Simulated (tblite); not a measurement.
# C2H7Sb (SbMe2H): GFN1-xTB

Wanted: a structure relaxation of C2H7Sb (SbMe2H). 

The results are computed with tblite 0.8.0.

10 further runs of the same task are left out: 10 set aside as unsound or not needed.

## 1. The system as given

The species is C2H7Sb (10 atoms), meant as a singlet with charge 0. SMILES: `[H][Sb]([CH3])[CH3]`. The shape comes from GFN2-xTB, which is rough for such elements, and wasn't checked as a minimum. The run starts from this shape.

Bond lengths: Sb1–C2 2.164 Å, Sb1–C6 2.163 Å, C2–H3 1.085 Å, C2–H4 1.084 Å, C2–H5 1.084 Å, C6–H7 1.084 Å, C6–H8 1.084 Å, C6–H9 1.084 Å, Sb1–H10 1.710 Å. Some angles: C2–Sb1–C6 93.6°, Sb1–C2–H3 109.6°, Sb1–C2–H4 110.0°, Sb1–C2–H5 109.9°, C2–Sb1–H10 91.8°, C6–Sb1–H10 91.9°, Sb1–C6–H7 109.9°, Sb1–C6–H8 110.0°, Sb1–C6–H9 109.6°, H3–C2–H4 109.3°.

## 2. A structure relaxation at GFN1-xTB

File input.xyz:

```xyz
10
SbMe2H
Sb    -0.343830    -0.595990     1.147380
C      1.477140    -0.597960    -0.021420
H      2.081150     0.262440     0.245980
H      1.239620    -0.553940    -1.078380
H      2.044760    -1.498840     0.181600
C     -1.247780     0.991200    -0.011910
H     -2.316550     1.014630     0.165620
H     -1.062530     0.831720    -1.068200
H     -0.824850     1.944340     0.285470
H     -1.047130    -1.797610     0.153860
```

File xtb_job.py:

```python
import json
import numpy as np
from tblite.interface import Calculator
from tblite.interface import symbols_to_numbers
from scipy.optimize import minimize

symbols = list(map(str, np.loadtxt("input.xyz", skiprows=2, usecols=0, dtype=str, ndmin=1)))
numbers = np.array(symbols_to_numbers(symbols))
positions = np.loadtxt("input.xyz", skiprows=2, usecols=(1, 2, 3), ndmin=2) / 0.5291772

xtb = Calculator("GFN1-xTB", numbers, positions, charge=0, uhf=0)
xtb.set("verbosity", 0)
xtb.set("accuracy", 0.01)
last, frames, energies, grads = [None], [], [], []

def fun(x):
    xtb.update(x.reshape(-1, 3))
    last[0] = xtb.singlepoint(last[0])
    return float(last[0].get('energy')), last[0].get('gradient').ravel()

def show(x):
    e, g = fun(x)
    frames.append(x.reshape(-1, 3).tolist())
    energies.append(e)
    grads.append(g.reshape(-1, 3).tolist())
    print(f"{len(energies) - 1:4d} {e:16.9f} {np.abs(g).max():12.3e} {np.linalg.norm(g):12.3e}")

print("step      energy/Eh       max grad     grad norm")
show(positions.ravel())
opt = minimize(fun, positions.ravel(), jac=True, method="BFGS", callback=show, options={"gtol": 3e-05, "maxiter": 500})
print("converged:", opt.success, "-", opt.message)
fun(opt.x)
res = last[0]
final = opt.x.reshape(-1, 3)
print("final geometry (angstrom)")
for s, p in zip(symbols, final * 0.529177210903):
    print(f"{s:<2} {p[0]:12.6f} {p[1]:12.6f} {p[2]:12.6f}")
print(f"total energy: {res.get('energy') * 27.211386:.8f} eV")
eps = np.atleast_2d(res.get("orbital-energies")) * 27.211386
occ = np.atleast_2d(res.get("orbital-occupations"))
filled = occ.sum(axis=0) if eps.shape[0] == 1 else occ[0]
homo = np.nonzero(filled > 0.5)[0].max()
print("  MO   occupation   energy/eV")
for i in range(max(0, homo - 4), min(eps.shape[1], homo + 5)):
    print(f"{i + 1:4d} {filled[i]:10.4f} {eps[0, i]:12.4f}")
mu = res.get("dipole") * 2.541746
print(f"|mu|: {np.linalg.norm(mu):.4f} D, components " + " ".join(f"{c:.4f}" for c in mu))
q = res.get("charges")
print("Charges:", " ".join(f"{s}{i + 1}={c:+.4f}" for i, (s, c) in enumerate(zip(symbols, q))))
out = {k: np.asarray(res.get(k)).tolist() for k in ("energy", "gradient", "charges", "dipole", "orbital-energies", "orbital-occupations")}
out.update(symbols=symbols, positions=(positions * 0.529177210903).tolist(), final=final.tolist(), frames=frames, step_energies=energies, grads=grads, success=bool(opt.success))
json.dump(out, open("results.json", "w"))
```

On the command line:

```sh
$ python xtb_job.py
```

The log of the run:

```text
step      energy/Eh       max grad     grad norm
   0    -10.498321042    5.361e-03    1.050e-02
   1    -10.498420495    4.534e-03    8.554e-03
   2    -10.498576249    2.567e-03    5.276e-03
   3    -10.498665711    1.239e-03    4.035e-03
   4    -10.498682075    1.011e-03    3.536e-03
   5    -10.498707179    1.076e-03    2.554e-03
   6    -10.498724579    1.137e-03    2.397e-03
   7    -10.498732012    9.614e-04    2.331e-03
   8    -10.498743402    7.651e-04    2.251e-03
   9    -10.498755967    1.090e-03    2.590e-03
  10    -10.498768487    1.274e-03    2.811e-03
  11    -10.498782687    9.503e-04    2.356e-03
  12    -10.498789498    5.436e-04    1.337e-03
  13    -10.498791670    3.209e-04    8.201e-04
  14    -10.498792706    3.368e-04    8.237e-04
  15    -10.498794320    4.555e-04    9.948e-04
  16    -10.498796607    4.772e-04    1.113e-03
  17    -10.498798534    3.950e-04    8.976e-04
  18    -10.498799601    2.258e-04    6.070e-04
  19    -10.498800160    1.826e-04    5.352e-04
  20    -10.498800698    2.098e-04    5.440e-04
  21    -10.498801227    2.254e-04    4.774e-04
  22    -10.498801549    1.776e-04    3.033e-04
  23    -10.498801665    8.143e-05    1.737e-04
  24    -10.498801703    4.764e-05    1.166e-04
  25    -10.498801722    3.872e-05    8.170e-05
  26    -10.498801732    3.376e-05    7.321e-05
  27    -10.498801743    2.920e-05    8.947e-05
converged: True - Optimization terminated successfully.
final geometry (angstrom)
Sb    -0.352786    -0.611782     1.159032
C      1.477066    -0.605317    -0.022311
H      2.080427     0.257562     0.250662
H      1.273852    -0.550988    -1.089233
H      2.069173    -1.497080     0.167917
C     -1.254301     0.987248    -0.013238
H     -2.327524     1.038020     0.153104
H     -1.079094     0.860479    -1.078977
H     -0.826911     1.941105     0.287845
H     -1.059902    -1.819257     0.185199
total energy: -285.68694677 eV
  MO   occupation   energy/eV
   6     2.0000     -13.6729
   7     2.0000     -13.6149
   8     2.0000     -12.3821
   9     2.0000     -11.8458
  10     2.0000     -11.2573
  11     0.0000      -5.5290
  12     0.0000      -5.1388
  13     0.0000      -3.4994
  14     0.0000      -3.3282
|mu|: 1.5983 D, components 0.4114 0.6985 1.3775
Charges: Sb1=+0.2697 C2=-0.1937 H3=+0.0303 H4=+0.0373 H5=+0.0307 C6=-0.1938 H7=+0.0309 H8=+0.0373 H9=+0.0301 H10=-0.0790
```

Run time: 6.1 s. Hardware: 1 thread of Intel Xeon at 2.50GHz (Skylake/Cascade Lake), shared host; peak memory 0.084 GiB.

The path in brief:

| step | energy from the first frame kept (eV) | largest force (eV/Å) |
| --- | --- | --- |
| 0 | 0.0000 | 0.3951 |
| 2 | -0.0069 | 0.1785 |
| 4 | -0.0098 | 0.0716 |
| 6 | -0.0110 | 0.0673 |
| 8 | -0.0115 | 0.0420 |
| 10 | -0.0122 | 0.0845 |
| 12 | -0.0127 | 0.0300 |
| 14 | -0.0128 | 0.0190 |
| 16 | -0.0129 | 0.0273 |
| 18 | -0.0130 | 0.0128 |
| 20 | -0.0131 | 0.0123 |
| 22 | -0.0131 | 0.0106 |
| 24 | -0.0131 | 0.0029 |
| 26 | -0.0131 | 0.0020 |
| 27 | -0.0131 | 0.0021 |

After the run. Bond lengths: Sb1–C2 2.178 Å, Sb1–C6 2.178 Å, C2–H3 1.088 Å, C2–H4 1.087 Å, C2–H5 1.087 Å, C6–H7 1.087 Å, C6–H8 1.087 Å, C6–H9 1.088 Å, Sb1–H10 1.705 Å. Some angles: C2–Sb1–C6 93.1°, Sb1–C2–H3 109.4°, Sb1–C2–H4 112.0°, Sb1–C2–H5 111.1°, C2–Sb1–H10 92.3°, C6–Sb1–H10 92.3°, Sb1–C6–H7 111.1°, Sb1–C6–H8 112.0°, Sb1–C6–H9 109.4°, H3–C2–H4 108.1°.

## 3. What came out

At GFN1-xTB:

```
               quantity         value
total energy at the end  -10.49880 Eh
          dipole moment        1.60 D
            HOMO energy     -11.26 eV
            LUMO energy      -5.53 eV
          HOMO–LUMO gap       5.73 eV
```

In words: At the final geometry: Bond lengths: Sb1–C2 2.178 Å, Sb1–C6 2.178 Å, C2–H3 1.088 Å, C2–H4 1.087 Å, C2–H5 1.087 Å, C6–H7 1.087 Å, C6–H8 1.087 Å, C6–H9 1.088 Å, Sb1–H10 1.705 Å. Some angles: C2–Sb1–C6 93.1°, Sb1–C2–H3 109.4°, Sb1–C2–H4 112.0°, Sb1–C2–H5 111.1°, C2–Sb1–H10 92.3°, C6–Sb1–H10 92.3°, Sb1–C6–H7 111.1°, Sb1–C6–H8 112.0°, Sb1–C6–H9 109.4°, H3–C2–H4 108.1°. The optimisation took 27 steps and changed the energy by -0.013 eV. Mulliken charges run from -0.19 on C6 to +0.27 on Sb1.
